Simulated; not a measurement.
# InH3: one candidate structure, part 3 of 3

Aim: relax InH3 from this start, K3N type (P6_3/mcm, No. 193), and see where it ends.

DFT PBE, scalar-relativistic, plane waves, PAW.

### Step 5. Second relaxation

File input.yaml:

```yaml
crystal:
  lattice:
    - [4.7324261749, 0.0, 0.0]
    - [-2.3662130875, 4.098401289, 0.0]
    - [0.0, 0.0, 5.5763902326]
  atoms:
    - { symbol: In, position: [0.0, 0.0, 0.0] }
    - { symbol: In, position: [0.0, 0.0, 0.5] }
    - { symbol: H, position: [0.3109675322, 0.0, 0.25] }
    - { symbol: H, position: [0.3109675322, 0.3109675322, 0.75] }
    - { symbol: H, position: [0.0, 0.3109675322, 0.25] }
    - { symbol: H, position: [0.6890324678, 0.0, 0.75] }
    - { symbol: H, position: [0.6890324678, 0.6890324678, 0.25] }
    - { symbol: H, position: [0.0, 0.6890324678, 0.75] }
basis:
  ecutwfc: 420
kpoints:
  mp_grid: { grid: [12, 12, 8] }
hamiltonian:
  xc: pbe
scf:
  occupations: { method: gaussian, width: 0.1 }
output:
  forces: true
  stress: true
  eigenvalues: true
  write_density: true
  write_potential: true
  elf: true
  volumetric_format: npy
relax:
  adjacent_minimum: "off"
  f_tol: 0.01
  max_steps: 80
  cell: { stress_tol: 0.05 }
```

On the command line:

```bash
> dft run input.yaml --threads 1 --pin off --max-ram 2560MiB --backend cpu --events-out ev --progress --plain --runs-dir out
```

Output:

```text
Warning: RAYON_NUM_THREADS=1 ignored (pool sized by the plan → 1); use --threads N
Engine: dft, aarch64-unknown-linux-gnu
Pseudopotentials: kind: paw
Pseudopotential: In, paw, valence charge 13, recommended cutoff 420 eV (normal), In.paw
Pseudopotential: H, paw, valence charge 1, recommended cutoff 420 eV (normal), H.paw
Functional definition: PBE
  parameter kappa = 0.804
  parameter beta = 0.06672455060314922
  exchange = pbe_x(kappa = kappa, mu = beta*pi^2/3)
  correlation = pbe_c(beta = beta)
Crystal: 8 atoms, lattice volume = 108.156 Å³
Basis set: ecut = 420 eV, 2089 PW (Γ), exchange–correlation on 64×64×80 points (8 copies of the dense FFT grid, shifted against one another)
Bands: 24, of which v1, the nominal top of the filled ones, is band 16 counted from 1 (15 counted from 0)
Symmetry: 24 space group operations
Space group: P63/mcm (ITA 193), of the structure as read, at distance tolerance 4.8e-5 Å
k-points: 95 of 1152
Non-local potential: In, projectors of the file, l = 0: 2, l = 1: 2, l = 2: 2, l = 3: 2
Non-local potential: H, projectors of the file, l = 0: 2, l = 1: 1
PAW form: soft (Blöchl's): semilocal exchange-correlation on the pseudo side does not see the compensation charge
PAW one-centre angular grid: In, 590 points (default); XC on 64 Gauss nodes
PAW one-centre angular grid: H, 110 points (default); XC on 64 Gauss nodes
Initial density: superposition of atomic densities (neutral atoms: chi_scale 0, normalization atom), corrected by the library's trained network
Initial wavefunctions: pseudopotential atomic-orbital guess
Functional: x = pbe(κ = 0.804, μ = 0.2195149727645171), c = pbe(β = 0.06672455060314922)
SCF iter   1: F=—  HF=-11285.625250 eV  |F-HF|=—  |Δ(HF+E_count)|=         —  Δρ=3.19e-3  dr2=1.38e-2  ethr=1.77e-3  ⟨swp⟩=6.0  Hψ=11080  notcnv=0  defer=10
preconditioner: auto → LDOS  [metal: Δε(μ)=0.003 eV  Ē_g=15.646 eV  σ=0.100 eV  W_gap=0.02  n_scr=20 (ndim 8)  ℏωp=20.2 eV  f_vac=0.034  D(μ)=3.03/eV (n_scr^D=20)  β→1.0]
SCF iter   2: F=—  HF=-11285.623341 eV  |F-HF|=—  |Δ(HF+E_count)|=   1.91e-3  Δρ=1.15e-3  dr2=1.07e-3  ethr=4.33e-5  ⟨swp⟩=2.1  Hψ=4252  notcnv=0  defer=57
SCF iter   3: F=—  HF=-11285.623583 eV  |F-HF|=—  |Δ(HF+E_count)|=   2.42e-4  Δρ=5.29e-4  dr2=2.50e-4  ethr=3.34e-6  ⟨swp⟩=2.3  Hψ=3288  notcnv=0  defer=57
SCF iter   4: F=—  HF=-11285.623545 eV  |F-HF|=—  |Δ(HF+E_count)|=   3.76e-5  Δρ=2.19e-4  dr2=3.27e-5  ethr=7.82e-7  ⟨swp⟩=2.0  Hψ=3573  notcnv=0  defer=57
SCF iter   5: F=—  HF=-11285.623533 eV  |F-HF|=—  |Δ(HF+E_count)|=   1.27e-5  Δρ=2.64e-5  dr2=4.07e-7  ethr=1.02e-7  ⟨swp⟩=2.1  Hψ=3342  notcnv=0  defer=57
SCF iter   6: F=-11285.623533 eV  HF=-11285.623533 eV  |F-HF|=3.34e-9  |Δ(HF+E_count)|=   6.64e-7  Δρ=2.54e-6  dr2=7.67e-9  ethr=3.13e-10  ⟨swp⟩=13.1  Hψ=16806  notcnv=0
SCF 1 converged in 6 iterations: F = -11285.623533 eV  dr2 = 7.67e-9
relax step   1: F+E_penalty+E_count = -11285.62353346 eV  Δ(F+E_penalty+E_count) = +0.000e0 eV  max|allowed force component| = 5.236e-4 eV/Å  Δτ_max = 0.0000 Å  P = -0.004 GPa  Ω = 108.156 Å³  (6 SCF iters, dr2 threshold 1.00e-7 eV, accepted)
Initial density: handed on by an earlier stage of this run
Initial wavefunctions: pseudopotential atomic-orbital guess (no wavefunctions were taken with the density)
iter 1 solved again at ethr=1.43e-7 eV; its pass at ethr=3.10e-3 eV (dr2=4.57e-5 eV) is discarded
SCF iter   1: F=—  HF=-11285.623535 eV  |F-HF|=—  |Δ(HF+E_count)|=         —  Δρ=2.55e-6  dr2=8.63e-9  ethr=1.43e-7  ⟨swp⟩=3.1  Hψ=16375  notcnv=0
eigensolver tolerance schedule: the retry pair's looser diagonalisation over-reported the residual by 5295.96 of it (diagonalisation noise at 0.32 of the residual, at the tolerance the schedule requests for it); recorded, not acted on — ethr = c·dr2/N_el stays at c = 1.0e-1
preconditioner: auto → LDOS  [metal: Δε(μ)=0.014 eV  Ē_g=15.650 eV  σ=0.100 eV  W_gap=0.08  n_scr=20 (ndim 8)  ℏωp=20.2 eV  f_vac=0.028  D(μ)=2.98/eV (n_scr^D=20)  β→1.0]
SCF iter   2: F=—  HF=-11285.623533 eV  |F-HF|=—  |Δ(HF+E_count)|=   1.28e-6  Δρ=1.09e-6  dr2=1.04e-9  ethr=2.70e-11  ⟨swp⟩=3.2  Hψ=5040  notcnv=0
SCF iter   3: F=—  HF=-11285.623533 eV  |F-HF|=—  |Δ(HF+E_count)|=  3.15e-10  Δρ=4.22e-7  dr2=1.14e-10  ethr=3.25e-12  ⟨swp⟩=2.0  Hψ=3797  notcnv=0
SCF iter   4: F=-11285.623533 eV  HF=-11285.623533 eV  |F-HF|=9.09e-12  |Δ(HF+E_count)|=  3.82e-11  Δρ=1.06e-7  dr2=1.81e-11  ethr=1.00e-12  ⟨swp⟩=7.0  Hψ=11386  notcnv=0
SCF 2 converged in 4 iterations: F = -11285.623533 eV  dr2 = 1.81e-11
relax step   2: F+E_penalty+E_count = -11285.62353346 eV  Δ(F+E_penalty+E_count) = -2.312e-9 eV  max|allowed force component| = 5.038e-4 eV/Å  Δτ_max = 0.0000 Å  P = -0.004 GPa  Ω = 108.156 Å³  stress off target by 6.60e-3 GPa  SCF on the basis re-selected at this cell (its energy is not comparable with the rows above)  (4 SCF iters)
basis re-selected at this cell: Δ(F+E_penalty+E_count) = -2.312e-9 eV, ΔP = -0.000 GPa vs the last step (what re-selecting the basis moved, of the pressure what is left beyond the Pulay correction that the steps carried, after the strain that the cell walked since its last selection, with what the two solves' SCF thresholds leave and, on support functions, any second-order correction that the steps lacked; it is no measure of the basis error at this ecutwfc). This SCF's stress stands 6.60e-3 GPa from its target on what of the cell is left free (relax.cell.stress_tol is 5.00e-2 GPa) and its largest allowed force component is 5.04e-4 eV/Å (relax.f_tol is 1.00e-2 eV/Å): within both
SCF converged after 4 iterations
Free energy (F): -11285.623533 eV
Harris-Foulkes:  -11285.623533 eV  (|F-HF|=9.09e-12)
Internal energy: -11285.608623 eV  (E = F + TS)
E sigma→0 (E₀):  -11285.616078 eV
Entropy (-TS):   -0.014910 eV (-1.864 meV/atom)
Fermi energy:    2.612042 eV
--- Per-component energies (eV) ---
  E_band       = -234.122494
  E_kinetic    = 562.334464
  E_local      = -3259.952005  (includes V_loc(G=0)·N_el)
  E_nonlocal   = 744.683075
  E_hartree    = 1298.640979
  E_xc         = -479.290424
  E_vxc        = -261.725815  (∫ρ·V_xc dr)
  E_paw        = -8316.944707  (= ΣΔE_a)
  E_vpaw       = -616.737730  (= ΣTr[D̂ρ^β])
  E_aug_tail   = -0.006278  (compensation charges beyond the density's cutoff)
  E_ewald      = -1835.073727
  E_smearing   = -0.014910  (= −TS)
  E_closure    = -0.000000  (closes the sum)
  Σ components = -11285.623533   (vs F -11285.623533, Δ=0.00e0)
--- Forces (eV/Å), atoms counted from 1 ---
  atom   1  In     0.00000000     0.00000000     0.00000000
  atom   2  In     0.00000000     0.00000000    -0.00000000
  atom   3  H     -0.00050378    -0.00000000     0.00000000
  atom   4  H     -0.00025189    -0.00043629     0.00000000
  atom   5  H      0.00025189    -0.00043629    -0.00000000
  atom   6  H      0.00050378     0.00000000     0.00000000
  atom   7  H      0.00025189     0.00043629    -0.00000000
  atom   8  H     -0.00025189     0.00043629     0.00000000
  max |Σ_I F_I| component: 3.25e-19 eV/Å
--- Stress (GPa, compression-positive) ---
       -0.006601      -0.000000      -0.000000
       -0.000000      -0.006601      -0.000000
       -0.000000      -0.000000       0.000059
  P = ⅓ Tr σ = -0.0044 GPa (-0.044 kbar)
--- Band table (eV; the first three rows and the last of 95) ---
  k-point 0: bands = ["-12.0018", "-11.6370", "-11.6370", "-11.2029", "-11.2029", "-11.1200", "-11.1200", "-10.9821", "-10.9821", "-10.7480", "-5.7474", "-2.3569", "0.5528", "0.5528", "1.4587", "3.0681", "3.0681", "6.5143", "8.8769", "8.8769", "9.0943", "9.7442", "9.7442", "10.6268"]
  k-point 1: bands = ["-11.9551", "-11.6148", "-11.6148", "-11.1991", "-11.1991", "-11.1257", "-11.1257", "-11.0069", "-11.0069", "-10.7962", "-5.6820", "-2.6875", "0.6358", "0.6358", "1.9489", "2.9565", "2.9565", "6.5566", "8.6994", "8.6994", "8.9066", "9.5991", "9.5991", "10.7020"]
  k-point 2: bands = ["-11.8215", "-11.5506", "-11.5506", "-11.1884", "-11.1884", "-11.1479", "-11.1479", "-11.0702", "-11.0702", "-10.9335", "-5.4845", "-3.3709", "0.8770", "0.8770", "2.6463", "2.6463", "3.1033", "6.6699", "8.4794", "8.4794", "8.4855", "9.2606", "9.2606", "10.2998"]
  k-point 94: bands = ["-11.3765", "-11.3765", "-11.3424", "-11.3424", "-11.3424", "-11.3424", "-11.1450", "-11.1450", "-11.1450", "-11.1450", "-3.8591", "-3.8591", "0.2283", "0.2283", "0.2283", "0.2283", "6.8058", "6.8058", "8.9359", "8.9359", "8.9359", "8.9359", "10.6257", "10.6257"]
--- Relaxed structure (1 steps of the walk, 1 accepted, 1 SCFs on fresh bases) ---
  F+E_penalty+E_count = -11285.62353346 eV   max|allowed force component| = 5.038e-4 eV/Å   (the final SCF, on the basis selected at the relaxed cell)
  cell:  # Å, volume = 108.1562 Å³
    - [4.732426174901259, 2.8867523268690314e-11, 0.0]
    - [-2.3662130874756295, 4.098401288984475, 0.0]
    - [0.0, 0.0, 5.5763902326]
  atoms:
    - { symbol: In, position: [0.0, 0.0, 0.0] }
    - { symbol: In, position: [0.0, 0.0, 0.5000000000000001] }
    - { symbol: H, position: [0.3109675322, -4.0389678347315804e-28, 0.25000000000000006] }
    - { symbol: H, position: [0.3109675322, 0.31096753219999995, 0.7500000000000002] }
    - { symbol: H, position: [-2.7755575615628914e-17, 0.31096753219999995, 0.25000000000000006] }
    - { symbol: H, position: [0.6890324678, -8.077935669463161e-28, 0.7500000000000002] }
    - { symbol: H, position: [0.6890324678000002, 0.6890324677999999, 0.25000000000000006] }
    - { symbol: H, position: [-5.551115123125783e-17, 0.6890324677999999, 0.7500000000000002] }
```

Run time: 52 s. Hardware: 1 thread of Arm Neoverse N1, shared host; peak memory 0.48 GiB.

Relaxation path:

| step | energy from step 1 (eV/cell) | largest force component (eV/Å) | pressure (GPa) | volume (Å³) |
| --- | --- | --- | --- | --- |
| 1 | 0.0000 | 0.0005 | 0.00 | 108.16 |
| 2 | 0.0000 | 0.0005 | 0.00 | 108.16 |

Step 1 is the start. Step 2 repeats the geometry before it on a plane-wave basis chosen anew for that cell, so its energy need not be comparable with the rows above.

|  | before | after | change |
| --- | --- | --- | --- |
| a (Å) | 4.732 | 4.732 | 0.0 % |
| b (Å) | 4.732 | 4.732 | 0.0 % |
| c (Å) | 5.576 | 5.576 | 0.0 % |
| volume (Å³/atom) | 13.52 | 13.52 | 0.0 % |
| shortest distance (Å) | 2.027 | 2.027 | 0.0 % |
| space group (0.01 Å) | P6_3/mcm | P6_3/mcm | same |

The run keeps the 24 symmetry operations of the start, so it could not have lowered the symmetry.

Density in a lattice plane of the grid's cell (edges 4.73 and 5.58 Å, at 0.000 of the third edge), which holds In and H.

Values in e/Å³, 12 rows by 10 columns:
```
 5.74  2.58  0.39  0.08  0.03  0.03  0.08  0.18  0.46  2.61
 0.75  0.46  0.18  0.06  0.03  0.06  0.25  0.54  0.41  0.50
 0.25  0.22  0.14  0.06  0.03  0.09  0.51  1.62  0.56  0.28
 0.75  0.46  0.18  0.06  0.03  0.06  0.25  0.54  0.41  0.50
 5.74  2.58  0.39  0.08  0.03  0.03  0.08  0.18  0.46  2.61
13.12  5.59  0.65  0.11  0.04  0.02  0.04  0.11  0.65  5.59
 5.74  2.61  0.46  0.18  0.08  0.03  0.03  0.08  0.39  2.58
 0.75  0.50  0.41  0.54  0.25  0.06  0.03  0.06  0.18  0.46
 0.25  0.28  0.56  1.62  0.51  0.09  0.03  0.06  0.14  0.22
 0.75  0.50  0.41  0.54  0.25  0.06  0.03  0.06  0.18  0.46
 5.74  2.61  0.46  0.18  0.08  0.03  0.03  0.08  0.39  2.58
13.12  5.59  0.65  0.11  0.04  0.02  0.04  0.11  0.65  5.59
```
Columns run along the first of these edges and rows up along the second, over one cell in 10 and 12 even steps from the bottom left corner. Atoms in the plane (fractional): In at (0.00, 0.00), In at (0.00, 0.50), H at (0.31, 0.25), H at (0.69, 0.75).

ELF in the same plane.

Values, 12 rows by 10 columns:
```
0.05 0.17 0.21 0.15 0.04 0.08 0.62 0.53 0.22 0.17
0.21 0.19 0.17 0.11 0.03 0.44 0.98 0.97 0.60 0.21
0.18 0.21 0.19 0.09 0.03 0.66 0.99 1.00 0.93 0.35
0.21 0.19 0.17 0.11 0.03 0.44 0.98 0.97 0.60 0.21
0.05 0.17 0.21 0.15 0.04 0.08 0.62 0.53 0.22 0.17
0.00 0.06 0.25 0.22 0.11 0.02 0.11 0.22 0.25 0.06
0.05 0.17 0.22 0.53 0.62 0.08 0.04 0.15 0.21 0.17
0.21 0.21 0.60 0.97 0.98 0.44 0.03 0.11 0.17 0.19
0.18 0.35 0.93 1.00 0.99 0.66 0.03 0.09 0.19 0.21
0.21 0.21 0.60 0.97 0.98 0.44 0.03 0.11 0.17 0.19
0.05 0.17 0.22 0.53 0.62 0.08 0.04 0.15 0.21 0.17
0.00 0.06 0.25 0.22 0.11 0.02 0.11 0.22 0.25 0.06
```
Columns run along the first of these edges and rows up along the second, over one cell in 10 and 12 even steps from the bottom left corner. Atoms in the plane (fractional): In at (0.00, 0.00), In at (0.00, 0.50), H at (0.31, 0.25), H at (0.69, 0.75).

Both are smooth fields of the valence electrons: close to the nuclei they are not physical.

Outside the cores ELF peaks at 1.00 at H.

### Step 6. Variant: symmetry.detect false, ecutwfc 22.0 Ry

input.yaml, as its differences from that of step 5:

```diff
@@ -14,4 +14,5 @@
     - { symbol: H, position: [0.0, 0.6890324678, 0.75] }
+  symmetry: { detect: false }
 basis:
-  ecutwfc: 420
+  ecutwfc: "22.0 Ry"
 kpoints:
@@ -24,12 +25,3 @@
   forces: true
+  eigenvalues: true
   stress: true
-  eigenvalues: true
-  write_density: true
-  write_potential: true
-  elf: true
-  volumetric_format: npy
-relax:
-  adjacent_minimum: "off"
-  f_tol: 0.01
-  max_steps: 80
-  cell: { stress_tol: 0.05 }
```

On the command line:

```bash
> dft run input.yaml --threads 1 --pin off --max-ram 2560MiB --backend cpu --events-out ev --progress --plain --runs-dir out
```

Output, shortened:

```text
Warning: basis.ecutwfc = 299.325248705868 eV is below the records' recommended 420 eV, and the density's cutoff is lower with it unless basis.ecutrho_ratio is high enough to keep the records' density cutoff: compare with a run at a higher cutoff
Warning: RAYON_NUM_THREADS=1 ignored (pool sized by the plan → 1); use --threads N
[...]
[... 4 set-up lines as earlier in the session ...]
[...]
  atom   3  H      0.00115906     0.00000009     0.00000022
  atom   4  H      0.00057888     0.00100287    -0.00000007
  atom   5  H     -0.00057941     0.00100360     0.00000018
  atom   6  H     -0.00115797    -0.00000003     0.00000003
  atom   7  H     -0.00057960    -0.00100374    -0.00000006
  atom   8  H      0.00057895    -0.00100304     0.00000012
[...]
--- Stress (GPa, compression-positive) ---
       -0.019304       0.000000       0.000000
        0.000000      -0.019304       0.000000
        0.000000       0.000000       0.109243
  P = ⅓ Tr σ = 0.0235 GPa (0.235 kbar)
--- Band table (eV; the first three rows and the last of 580) ---
[... band rows left out ...]
[...]
```

It took 2.1 min on 1 thread of Arm Neoverse N1, shared host; peak memory 1 GiB.

| run | ending | energy change | pressure (GPa) | gap (eV) | force (eV/Å) | cycles | time |
| --- | --- | --- | --- | --- | --- | --- | --- |
| step 5 | converged | 0 | 0.0 | 0.00 | 0.00 | - | 52 s |
| variant | converged | +34.3 meV/atom | 0.0 | 0.00 | 0.00 | 6 | 2.1 min |

Changing the use of symmetry and cutoff moves the energy by +34.3 meV/atom. The lower cutoff gives the higher energy: the smaller basis describes the state less well. The log warns that the cutoff is under what these potentials recommend, so the shift is basis error. The variant is not converged in its settings.

### Step 7. Results

This closing draws on all 3 parts. Changes of volume or cell count from the first structure of part 1.

Formation energies count from the elements, computed with the same settings in runs not shown here.

| quantity | value |
| --- | --- |
| cell | a = 4.732 Å, b = 4.732 Å, c = 5.576 Å, α = 90.00°, β = 90.00°, γ = 120.00° |
| space group | P6_3/mcm (No. 193) |
| volume | 13.52 Å³/atom |
| gap on the mesh | none (metal) |
| formation energy from the elements | +0.663 eV/atom |

What this shows: The space group stayed P6_3/mcm, and from the first guess the volume went from 14.29 to 13.52 Å³/atom. The formation energy of +0.66 eV/atom is positive, so the elements lie lower than this structure; another structure of the compound can lie lower.
